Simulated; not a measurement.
# Ti4O: the cost of one run

Computed with an electronic-structure code (DFT PBEsol, scalar-relativistic, plane waves, PAW, unless a step's input says otherwise).

3 further runs of the same task are left out: 1 that didn't finish, 2 set aside as unsound or not needed.

### 1 The structure to begin with

It takes space group P6_3/mmc (No. 194, hexagonal). Conventional cell: a = 2.950 Å, b = 2.950 Å, c = 4.686 Å, α = 90.00°, β = 90.00°, γ = 120.00°. Ti (site symmetry -6m2) has 12 Ti at 2.90 to 2.95 Å in its first shell of neighbours.

Coordinates:

```xyz
2
Lattice="2.9500 0.0000 0.0000 -1.4750 2.5548 0.0000 0.0000 0.0000 4.6860" Properties=species:S:1:pos:R:3 pbc="T T T"
Ti    0.0000    1.7032    1.1715
Ti    1.4750    0.8516    3.5145
```

The structure comes from the Crystallography Open Database.

### 7 The grid

Atoms count from 1 in the order of the input.

O is moved over the surface cell; relaxed at each place: the height of the adsorbate's atoms; substrate rigid; the origin of the map has the adsorbate above Ti4.

First coordinate, position of O5 along the first surface vector, from above Ti4: 6 values from 0.000 to 0.833, periodic. Second coordinate, position of O5 along the second surface vector, from above Ti4: 6 values from 0.000 to 0.833, periodic.

Relaxed at each point: the height of the adsorbate's atoms; substrate rigid. Points are written as (first, second).

The two vectors of the plane (Å): (2.900, 0.000, 0.000); (-1.450, 2.511, 0.000).

(The set-up runs are not shown.)

### 8 Point (0/6, 0/6) of the map's two axes

input.yaml reads:

```yaml
crystal:
  lattice:
    - [2.8999670177, 0.0, 0.0]
    - [-1.4499835088, 2.5114451074, 0.0]
    - [0.0, 0.0, 22.3116752696]
  atoms:
    - { symbol: Ti, position: [0.6666666667, 0.3333333333, 0.1792783353] }
    - { symbol: Ti, position: [0.3333333333, 0.6666666667, 0.2821522919] }
    - { symbol: Ti, position: [0.6666666667, 0.3333333333, 0.388703203] }
    - { symbol: Ti, position: [0.3333333333, 0.6666666667, 0.484574786] }
    - { symbol: O, position: [0.3333333333, 0.6666666667, 0.5858670455] }
basis:
  ecutwfc: 420
kpoints:
  mp_grid: { grid: [9, 9, 1] }
hamiltonian:
  xc: pbesol
  pseudopotentials: { kind: paw, paw: { folder: soft_1 } }
scf:
  occupations: { method: gaussian, width: 0.1 }
output:
  forces: true
  eigenvalues: true
relax:
  adjacent_minimum: "off"
  f_tol: 0.025
  max_steps: 16
  constraints: [{ sites: [0, 1, 2, 3] }, { sites: [4], fix: xy }]
efield:
  axis: 3
  dipole_correction: true
  ramp_width: 0.04
```

On the command line:

```
dft run input.yaml --threads 1 --pin off --max-ram 3072MiB --backend cpu --events-out ev --progress --plain --runs-dir out
```

What time and memory should one allow on 1 thread of Arm Neoverse V2, shared host?

About 69 s, with a peak of 0.37 GiB.
